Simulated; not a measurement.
**C2H9NSi: molecular dynamics**

Aim: follow the molecule's vibrations and see whether its bonds hold. The start is relaxed first. Runs: 250 steps of 0.5 fs under a Nosé-Hoover thermostat at 500 K; 250 steps of 1 fs under a Langevin thermostat at 700 K. SMILES of the start: CN(C)[SiH3].

Method: RKS PBE-D4/6-31G.

## Step 1: Starting point

Bond lengths: Si1–N2 1.820 Å, N2–C3 1.470 Å, C3–H4 1.110 Å, C3–H5 1.110 Å, C3–H6 1.110 Å, N2–C7 1.470 Å, C7–H8 1.110 Å, C7–H9 1.110 Å, C7–H10 1.110 Å, Si1–H11 1.460 Å, Si1–H12 1.459 Å, Si1–H13 1.459 Å. Angles (14 of 21 angles, heavy atoms first): Si1–N2–C3 120.0°, Si1–N2–C7 120.0°, C3–N2–C7 120.0°, N2–Si1–H11 109.5°, N2–Si1–H12 109.5°, N2–Si1–H13 109.5°, N2–C3–H4 109.5°, N2–C3–H5 109.5°, N2–C3–H6 109.5°, N2–C7–H8 109.5°, N2–C7–H9 109.5°, N2–C7–H10 109.5°, H11–Si1–H12 109.5°, H11–Si1–H13 109.5°.

Structure file:

```xyz
13

Si    0.0000    0.0000    0.0000
N     0.0000    0.0000    1.8200
C    -1.2162   -0.3762    2.5550
H    -1.8642   -0.9999    1.9045
H    -0.9378   -0.9533    3.4614
H    -1.7663    0.5401    2.8549
C     1.2162    0.3762    2.5550
H     1.4641   -0.4163    3.2916
H     2.0585    0.4943    1.8418
H     1.0457    1.3351    3.0874
H     1.3768    0.0000   -0.4862
H    -0.6877    1.1914   -0.4862
H    -0.6877   -1.1914   -0.4862
```

## Step 2: Relaxing the start

Input file input.yaml:

```yaml
crystal:
  periodic: [false, false, false]
  atoms:
    - { symbol: Si, position_ang: [0.0, 0.0, 0.0] }
    - { symbol: "N", position_ang: [0.0, 0.0, 1.82] }
    - { symbol: C, position_ang: [-1.2162, -0.3762, 2.555] }
    - { symbol: H, position_ang: [-1.8642, -0.9999, 1.9045] }
    - { symbol: H, position_ang: [-0.9378, -0.9533, 3.4614] }
    - { symbol: H, position_ang: [-1.7663, 0.5401, 2.8549] }
    - { symbol: C, position_ang: [1.2162, 0.3762, 2.555] }
    - { symbol: H, position_ang: [1.4641, -0.4163, 3.2916] }
    - { symbol: H, position_ang: [2.0585, 0.4943, 1.8418] }
    - { symbol: H, position_ang: [1.0457, 1.3351, 3.0874] }
    - { symbol: H, position_ang: [1.3768, 0.0, -0.4862] }
    - { symbol: H, position_ang: [-0.6877, 1.1914, -0.4862] }
    - { symbol: H, position_ang: [-0.6877, -1.1914, -0.4862] }
basis:
  gaussian: { orbitals: "6-31G" }
hamiltonian:
  xc: pbe
  dispersion: d4
relax:
  f_tol: 0.02
  max_steps: 40
```

The run is started by

```
$ dft run input.yaml --threads 1 --pin off --max-ram 2048MiB --backend cpu --events-out ev --progress --plain --runs-dir out
```

The program printed (excerpt; [...] marks lines left out):

```text
Warning: RAYON_NUM_THREADS=1 ignored (pool sized by the plan → 1); use --threads N
[...]
Functional definition: PBE
[...]
880 factors; integrals over basis functions are off by at most 1.6e-4 eV
[...]
mean field -11576.35525000 eV, -425.4232087022 hartree, gradient 2.6e-5 eV, S^2 0.000000; 0 other end points of the search recorded, 0 dependent functions left out
[...]
reference -11576.35528144 eV, -425.4232098575 hartree; 21, 21 occupied and 37, 37 virtual orbitals, 880 factors
relax step   1: F+E_penalty+E_count = -11576.59986601 eV  Δ(F+E_penalty+E_count) = +0.000e0 eV  max|allowed force component| = 1.943e0 eV/Å  Δτ_max = 0.0000 Å  (24 SCF iters, accepted)
[...]
relax step   6: F+E_penalty+E_count = -11576.82375036 eV  Δ(F+E_penalty+E_count) = -6.308e-4 eV  max|allowed force component| = 5.486e-2 eV/Å  Δτ_max = 0.0157 Å  (24 SCF iters, accepted)
[...]
relax step   7: F+E_penalty+E_count = -11576.82410856 eV  Δ(F+E_penalty+E_count) = -3.582e-4 eV  max|allowed force component| = 3.780e-3 eV/Å  Δτ_max = 0.0148 Å  (21 SCF iters, accepted)
880 factors; integrals over basis functions are off by at most 1.7e-4 eV
[...]
mean field -11576.57885673 eV, -425.4314260979 hartree, gradient 8.5e-6 eV, S^2 0.000000; 1 other end points of the search recorded, 0 dependent functions left out
[...]
reference -11576.57888889 eV, -425.4314272799 hartree; 21, 21 occupied and 37, 37 virtual orbitals, 880 factors
Total energy: -11576.82414073 eV, -425.4404401185 hartree
Atom 0 at    -0.005726     0.008714    -0.000288 Å, force     0.001278    -0.000017    -0.002816 eV/Å
Atom 1 at     0.055623    -0.144975     1.779493 Å, force     0.001650     0.001269     0.003780 eV/Å
Atom 2 at    -1.146851    -0.449402     2.556315 Å, force    -0.001813    -0.001491     0.000451 eV/Å
Atom 3 at    -1.873905    -0.998933     1.934873 Å, force     0.000182    -0.000800     0.000949 eV/Å
Atom 4 at    -0.885831    -1.091943     3.421209 Å, force     0.000696     0.000495     0.000116 eV/Å
Atom 5 at    -1.652348     0.458638     2.955323 Å, force     0.000071    -0.000025    -0.000331 eV/Å
Atom 6 at     1.159586     0.423229     2.554537 Å, force    -0.001190    -0.001192    -0.002122 eV/Å
Atom 7 at     1.388647    -0.230083     3.420377 Å, force     0.000690    -0.000577     0.000575 eV/Å
Atom 8 at     2.067903     0.490191     1.932356 Å, force    -0.000179     0.001110     0.001161 eV/Å
Atom 9 at     0.938821     1.439279     2.952196 Å, force    -0.000296     0.000520    -0.000108 eV/Å
Atom 10 at     1.408434    -0.161520    -0.517044 Å, force     0.000239    -0.001387    -0.000110 eV/Å
Atom 11 at    -0.528731     1.336073    -0.557220 Å, force     0.000224     0.002138    -0.000970 eV/Å
Atom 12 at    -0.924221    -1.079269    -0.519125 Å, force    -0.001552    -0.000044    -0.000576 eV/Å
Dipole moment:    -0.014625     0.039723     0.151226 e Å
```

It took 25 s on 1 thread of Arm Neoverse V1, shared host; peak memory 0.14 GiB.

The steps of the relaxation:

```csv
step,energy from step 1 (eV),largest force component (eV/Å)
1,0.0000,1.9432
2,-0.1880,0.8016
3,-0.2144,0.0598
4,-0.2211,0.0810
5,-0.2233,0.0743
6,-0.2239,0.0549
7,-0.2242,0.0038
```

Step 1 is the start.

After: Bond lengths: Si1–N2 1.787 Å, N2–C3 1.464 Å, C3–H4 1.103 Å, C3–H5 1.109 Å, C3–H6 1.113 Å, N2–C7 1.464 Å, C7–H8 1.109 Å, C7–H9 1.103 Å, C7–H10 1.113 Å, Si1–H11 1.515 Å, Si1–H12 1.532 Å, Si1–H13 1.515 Å. Angles (14 of 21 angles, heavy atoms first): Si1–N2–C3 121.2°, Si1–N2–C7 121.3°, C3–N2–C7 114.8°, N2–Si1–H11 107.3°, N2–Si1–H12 116.6°, N2–Si1–H13 107.5°, N2–C3–H4 110.3°, N2–C3–H5 109.9°, N2–C3–H6 113.2°, N2–C7–H8 109.9°, N2–C7–H9 110.2°, N2–C7–H10 113.2°, H11–Si1–H12 107.0°, H11–Si1–H13 111.6°.

## Step 3: Run 1

250 steps of 0.5 fs under a Nosé-Hoover thermostat at 500 K, from the relaxed start.

Input file input.yaml:

```yaml
crystal:
  periodic: [false, false, false]
  atoms:
    - { symbol: Si, position_ang: [-0.005726, 0.008714, -0.000288] }
    - { symbol: "N", position_ang: [0.055623, -0.144975, 1.779493] }
    - { symbol: C, position_ang: [-1.146851, -0.449402, 2.556315] }
    - { symbol: H, position_ang: [-1.873905, -0.998933, 1.934873] }
    - { symbol: H, position_ang: [-0.885831, -1.091943, 3.421209] }
    - { symbol: H, position_ang: [-1.652348, 0.458638, 2.955323] }
    - { symbol: C, position_ang: [1.159586, 0.423229, 2.554537] }
    - { symbol: H, position_ang: [1.388647, -0.230083, 3.420377] }
    - { symbol: H, position_ang: [2.067903, 0.490191, 1.932356] }
    - { symbol: H, position_ang: [0.938821, 1.439279, 2.952196] }
    - { symbol: H, position_ang: [1.408434, -0.16152, -0.517044] }
    - { symbol: H, position_ang: [-0.528731, 1.336073, -0.55722] }
    - { symbol: H, position_ang: [-0.924221, -1.079269, -0.519125] }
basis:
  gaussian: { orbitals: "6-31G" }
hamiltonian:
  xc: pbe
  dispersion: d4
md:
  timestep: 0.5
  n_steps: 250
  ensemble: nvt_nose_hoover
  temperature: 500.0
  initial_velocities: maxwell_boltzmann
  seed: 615948
```

The run is started by

```
$ dft run input.yaml --threads 1 --pin off --max-ram 2048MiB --backend cpu --events-out ev --progress --plain --runs-dir out
```

The program printed (excerpt; [...] marks lines left out):

```text
Warning: RAYON_NUM_THREADS=1 ignored (pool sized by the plan → 1); use --threads N
[...]
[... 1 set-up line as earlier in the session ...]
[...]
880 factors; integrals over basis functions are off by at most 1.7e-4 eV
[...]
mean field -11576.57885234 eV, -425.4314259367 hartree, gradient 3.5e-5 eV, S^2 0.000000; 0 other end points of the search recorded, 0 dependent functions left out
[...]
reference -11576.57888459 eV, -425.4314271217 hartree; 21, 21 occupied and 37, 37 virtual orbitals, 880 factors
md step     0: t =     0.00 fs  T =   500.0 K  F+E_penalty+E_count = -11576.82410419 eV  E_kin = 0.710930 eV  conserved = -11576.11317419 eV  (23 SCF iters)
[...]
md step    18: t =     9.00 fs  T =   273.1 K  F+E_penalty+E_count = -11576.49787974 eV  E_kin = 0.388309 eV  conserved = -11576.11059324 eV  (24 SCF iters, 3 dispersion substeps)
[...]
md step    36: t =    18.00 fs  T =   258.0 K  F+E_penalty+E_count = -11576.47343219 eV  E_kin = 0.366910 eV  conserved = -11576.11133079 eV  (24 SCF iters, 3 dispersion substeps)
[...]
md step    54: t =    27.00 fs  T =   162.3 K  F+E_penalty+E_count = -11576.32949078 eV  E_kin = 0.230757 eV  conserved = -11576.11025636 eV  (25 SCF iters, 3 dispersion substeps)
[...]
md step    70: t =    35.00 fs  T =   234.1 K  F+E_penalty+E_count = -11576.42506352 eV  E_kin = 0.332856 eV  conserved = -11576.11131484 eV  (24 SCF iters, 3 dispersion substeps)
md step    71: t =    35.50 fs  T =   194.7 K  F+E_penalty+E_count = -11576.36782869 eV  E_kin = 0.276898 eV  conserved = -11576.11053743 eV  (23 SCF iters, 3 dispersion substeps)
```

## Step 4: The log goes on: dynamics from the start

The log, continued (excerpt; [...] marks lines left out):

```text
md step    72: t =    36.00 fs  T =   161.6 K  F+E_penalty+E_count = -11576.31963454 eV  E_kin = 0.229775 eV  conserved = -11576.10988907 eV  (25 SCF iters, 3 dispersion substeps)
[...]
md step    95: t =    47.50 fs  T =   267.9 K  F+E_penalty+E_count = -11576.45771103 eV  E_kin = 0.380986 eV  conserved = -11576.11098321 eV  (24 SCF iters, 3 dispersion substeps)
[...]
md step   118: t =    59.00 fs  T =   245.1 K  F+E_penalty+E_count = -11576.39773312 eV  E_kin = 0.348447 eV  conserved = -11576.11031991 eV  (24 SCF iters, 3 dispersion substeps)
[...]
md step   141: t =    70.50 fs  T =   310.5 K  F+E_penalty+E_count = -11576.46283632 eV  E_kin = 0.441424 eV  conserved = -11576.11059007 eV  (23 SCF iters, 3 dispersion substeps)
[...]
md step   163: t =    81.50 fs  T =   365.8 K  F+E_penalty+E_count = -11576.50342320 eV  E_kin = 0.520052 eV  conserved = -11576.11136779 eV  (23 SCF iters, 3 dispersion substeps)
md step   164: t =    82.00 fs  T =   338.1 K  F+E_penalty+E_count = -11576.46198468 eV  E_kin = 0.480793 eV  conserved = -11576.11101024 eV  (24 SCF iters, 3 dispersion substeps)
```

## Step 5: The log goes on: dynamics from the start

The log, continued (excerpt; [...] marks lines left out):

```text
md step   165: t =    82.50 fs  T =   306.9 K  F+E_penalty+E_count = -11576.41547775 eV  E_kin = 0.436337 eV  conserved = -11576.11063203 eV  (24 SCF iters, 3 dispersion substeps)
[...]
md step   183: t =    91.50 fs  T =   358.3 K  F+E_penalty+E_count = -11576.46128658 eV  E_kin = 0.509509 eV  conserved = -11576.11127614 eV  (24 SCF iters, 3 dispersion substeps)
[...]
md step   201: t =   100.50 fs  T =   345.2 K  F+E_penalty+E_count = -11576.41239945 eV  E_kin = 0.490758 eV  conserved = -11576.11034157 eV  (24 SCF iters, 3 dispersion substeps)
[...]
md step   219: t =   109.50 fs  T =   365.7 K  F+E_penalty+E_count = -11576.41118297 eV  E_kin = 0.519915 eV  conserved = -11576.11125390 eV  (23 SCF iters, 3 dispersion substeps)
[...]
Atom 3 at    -2.100397     0.263842     2.003234 Å, force     0.445555    -0.025350     0.004212 eV/Å
Atom 4 at    -1.537998    -1.313551     2.452364 Å, force    -0.274172    -1.550118     0.404745 eV/Å
Atom 5 at    -1.182689     0.105410     3.508390 Å, force    -0.144729    -0.350559     0.220321 eV/Å
Atom 6 at     1.249391     0.326769     2.523929 Å, force     0.708361    -0.110296     0.385500 eV/Å
Atom 7 at     1.973431    -0.557136     2.598749 Å, force    -0.499515     0.848114     0.293818 eV/Å
Atom 8 at     1.814260     1.169143     2.004344 Å, force    -0.490617    -0.631539     0.254478 eV/Å
Atom 9 at     0.966761     0.707074     3.534393 Å, force     0.406710    -0.264667    -0.124965 eV/Å
Atom 10 at     0.875561     1.054983    -0.324938 Å, force     0.447026     0.893503    -0.629020 eV/Å
Atom 11 at    -1.475109    -0.098655    -0.197775 Å, force    -0.134110     0.331137    -0.443461 eV/Å
Atom 12 at     0.571092    -1.356301    -0.787725 Å, force    -0.311739     0.871056     0.679206 eV/Å
Dipole moment:    -0.047622     0.094881     0.136948 e Å
```

It took 12 min on 1 thread of Arm Neoverse V1, shared host; peak memory 0.11 GiB.

## Step 6: The trajectory

The trajectory, every 13 steps (energies from step 0):

```csv
time (fs),T (K),potential energy change (meV/atom),conserved energy change (meV/atom)
0.0,500,0.0,0.00
6.5,313,20.5,0.10
13.0,246,28.1,0.20
19.5,194,34.2,0.28
26.0,201,33.8,0.23
32.5,298,23.4,0.11
39.0,232,31.2,0.11
45.5,240,30.9,0.13
52.0,249,31.0,0.20
58.5,293,27.5,0.17
65.0,307,26.9,0.16
71.5,334,25.4,0.18
78.0,318,29.0,0.24
84.5,222,41.2,0.25
91.0,363,27.2,0.15
97.5,332,32.2,0.16
104.0,359,31.0,0.16
110.5,343,34.5,0.19
117.0,292,41.7,0.23
123.5,321,39.9,0.25
125.0,326,39.7,0.21
```

time (fs), T (K) and a bar:
```
      0.0        500 ##############################
      5.5        293 ############
     11.0        275 ##########
     16.5        313 #############
     21.5        314 #############
     27.0        162 
     32.5        298 ############
     38.0        176 #
     43.5        164 
     49.0        270 ##########
     54.5        311 #############
     60.0        173 #
     65.0        307 #############
     70.5        310 #############
     76.0        317 ##############
     81.5        366 ##################
     87.0        281 ###########
     92.5        326 ###############
     98.0        352 #################
    103.5        359 ##################
    108.5        355 #################
    114.0        353 #################
    119.5        260 #########
    125.0        326 ##############
```

## Step 7: Snapshots as a file

Extended XYZ, with forces in eV/Å:

```xyz
13
time_fs=15.5 T=295 dE=0.2969
Si   -0.016   -0.031    0.003   -0.041    0.273    0.133
N     0.014    0.049    1.791   -0.042   -0.828   -0.610
C    -1.134   -0.474    2.514   -0.471   -0.670    0.820
H    -1.804   -1.110    1.859    0.154    1.081    0.158
H    -0.824   -1.276    3.257    0.049    0.815    0.006
H    -1.691    0.360    3.059    0.127   -0.972   -0.427
C     1.194    0.385    2.579    0.227   -0.001   -0.943
H     1.370   -0.390    3.316    0.062   -0.367    0.807
H     2.123    0.431    1.978   -0.229   -0.115   -0.322
H     1.125    1.370    3.038   -0.216    0.485    0.606
H     1.429   -0.161   -0.410    0.095    0.033   -0.226
H    -0.602    1.273   -0.512    0.008   -0.008   -0.376
H    -0.878   -1.177   -0.592    0.277    0.276    0.372
13
time_fs=31.0 T=231 dE=0.3993
Si   -0.006   -0.023    0.007   -0.591   -1.178   -0.395
N    -0.028    0.144    1.787    0.365   -0.214    0.685
C    -1.135   -0.510    2.526    0.810    0.989   -0.412
H    -1.822   -0.875    1.790   -0.661   -1.048   -0.554
H    -0.729   -1.261    3.205    0.027   -0.706    0.086
H    -1.744    0.154    3.124   -0.169    0.918    0.627
C     1.215    0.347    2.580   -0.717   -0.120    0.812
H     1.366   -0.535    3.308   -0.087    0.808   -0.823
H     2.057    0.389    1.881    0.361    0.150    0.110
H     1.186    1.284    3.228    0.041   -0.673   -0.642
H     1.393   -0.107   -0.528    0.429   -0.120    0.178
H    -0.606    0.991   -0.940   -0.308    0.349    0.227
H    -0.806   -1.376   -0.292    0.500    0.846    0.099
13
time_fs=47.0 T=268 dE=0.3650
Si    0.010   -0.030   -0.001   -0.743   -1.665    0.845
N    -0.042    0.182    1.793   -0.504   -0.403   -0.644
C    -1.125   -0.493    2.523   -0.693    0.382    0.556
H    -1.973   -0.833    1.847    0.943    0.145    0.542
H    -0.692   -1.342    3.115   -0.345   -0.097   -0.372
H    -1.603    0.174    3.304    0.266   -0.181   -0.505
C     1.186    0.323    2.552    0.385    0.322   -0.357
H     1.393   -0.566    3.151    0.250   -0.861    0.123
H     2.048    0.510    1.868   -0.310    0.038    0.441
H     1.122    1.111    3.305    0.025    0.756    0.146
H     1.474   -0.107   -0.312    0.194    0.214   -0.375
H    -0.808    0.956   -0.783    0.041    0.231   -0.240
H    -0.668   -1.493   -0.219    0.491    1.119   -0.160
13
time_fs=62.5 T=221 dE=0.4657
Si    0.016   -0.066    0.019   -0.540   -0.484   -1.683
N    -0.060    0.156    1.770    0.687   -0.396    0.453
C    -1.121   -0.439    2.557   -0.545   -0.874    0.365
H    -1.984   -0.688    1.925   -0.448    0.650   -0.132
H    -0.886   -1.494    2.928    0.337    0.887    0.350
H    -1.405    0.253    3.398   -0.008   -0.662   -0.370
C     1.175    0.327    2.551   -0.302    0.112    0.135
H     1.540   -0.643    2.932    0.009   -0.059    0.483
H     1.982    0.746    1.972    0.460    0.285   -0.776
H     1.014    1.069    3.360   -0.133   -0.389    0.214
H     1.396    0.239   -0.461    0.557   -0.181    0.115
H    -0.728    1.053   -0.653   -0.508    0.049   -0.162
H    -0.492   -1.445   -0.746    0.435    1.063    1.008
13
time_fs=78.0 T=318 dE=0.3765
Si    0.027   -0.045   -0.029   -0.837   -1.915    0.727
N    -0.025    0.061    1.783   -0.387   -0.093   -0.164
C    -1.179   -0.415    2.597    0.824    0.727   -1.373
H    -2.121   -0.256    2.068   -0.248   -0.313   -0.367
H    -1.048   -1.433    2.924   -0.130   -1.062    0.138
H    -1.246    0.199    3.469   -0.009    0.776    1.188
C     1.184    0.340    2.560    0.742    0.062   -0.020
H     1.778   -0.598    2.868   -0.549    0.883   -0.190
H     1.871    1.016    1.959   -0.445   -0.632    0.586
H     0.887    0.900    3.492    0.312   -0.321   -0.409
H     1.431    0.302   -0.342    0.439    0.256   -0.341
H    -1.030    0.847   -0.630   -0.043    0.098   -0.216
H    -0.293   -1.605   -0.585    0.331    1.534    0.441
13
time_fs=94.0 T=248 dE=0.5295
Si    0.023   -0.035   -0.022    0.032   -2.487    0.416
N    -0.005   -0.044    1.795    0.161    0.871   -0.383
C    -1.193   -0.353    2.576   -0.587   -0.076    1.312
H    -2.115    0.071    2.076    0.464   -0.788    0.322
H    -1.283   -1.460    2.866   -0.260    0.827   -0.699
H    -1.162    0.149    3.620    0.155   -0.230   -1.287
C     1.195    0.358    2.554   -0.821   -0.835   -0.007
H     1.851   -0.471    2.796    0.690   -0.789   -0.234
H     1.746    1.112    2.018    0.499    0.680   -0.180
H     0.884    0.678    3.547   -0.235    0.813    0.347
H     1.302    0.591   -0.488    0.222    0.157    0.044
H    -1.147    0.586   -0.723   -0.350    0.252    0.069
H     0.017   -1.645   -0.526    0.029    1.605    0.280
13
time_fs=109.5 T=366 dE=0.4129
Si    0.021   -0.073    0.028   -0.011   -0.918   -1.550
N     0.018   -0.046    1.773   -0.180   -0.010    1.277
C    -1.220   -0.304    2.536    0.188   -1.287   -0.820
H    -2.082    0.123    2.030   -0.437    0.775   -0.183
H    -1.524   -1.387    2.596    0.592    0.232    0.309
H    -1.095    0.101    3.532   -0.193    0.204    0.591
C     1.209    0.339    2.540    0.501    0.616   -0.061
H     1.978   -0.455    2.661   -0.240   -0.074    0.121
H     1.727    1.201    2.056   -0.066   -0.267   -0.148
H     0.942    0.744    3.542   -0.143   -0.426   -0.179
H     0.993    0.949   -0.411    0.689    0.338   -0.192
H    -1.308    0.495   -0.404   -0.312   -0.287   -0.107
H     0.363   -1.438   -0.850   -0.386    1.104    0.942
13
time_fs=125.0 T=326 dE=0.5158
Si    0.012   -0.067    0.027    0.055   -1.843    0.439
N     0.034   -0.033    1.833   -0.377    0.066   -1.829
C    -1.249   -0.291    2.481    0.170    1.766    0.345
H    -2.100    0.264    2.003    0.446   -0.025    0.004
H    -1.538   -1.314    2.452   -0.274   -1.550    0.405
H    -1.183    0.105    3.508   -0.145   -0.351    0.220
C     1.249    0.327    2.524    0.708   -0.110    0.386
H     1.973   -0.557    2.599   -0.499    0.848    0.294
H     1.814    1.169    2.004   -0.491   -0.631    0.255
H     0.967    0.707    3.534    0.407   -0.265   -0.125
H     0.876    1.055   -0.325    0.447    0.893   -0.629
H    -1.475   -0.099   -0.198   -0.134    0.331   -0.444
H     0.571   -1.356   -0.788   -0.312    0.871    0.679
```

Reading of run 1. Against a set 500 K the second half averages 318 K with a spread of 42 K; 33 meV/atom has gone into potential energy, and a thermostat that acts over some 100 fs has not made it up in 125 fs. The conserved energy strays from its start by at most 0.30 meV/atom, 0.9 % of the mean kinetic energy, so a step of 0.5 fs is short enough over this time. No bond forms or breaks.

(Part 1 of 2 ends here.)
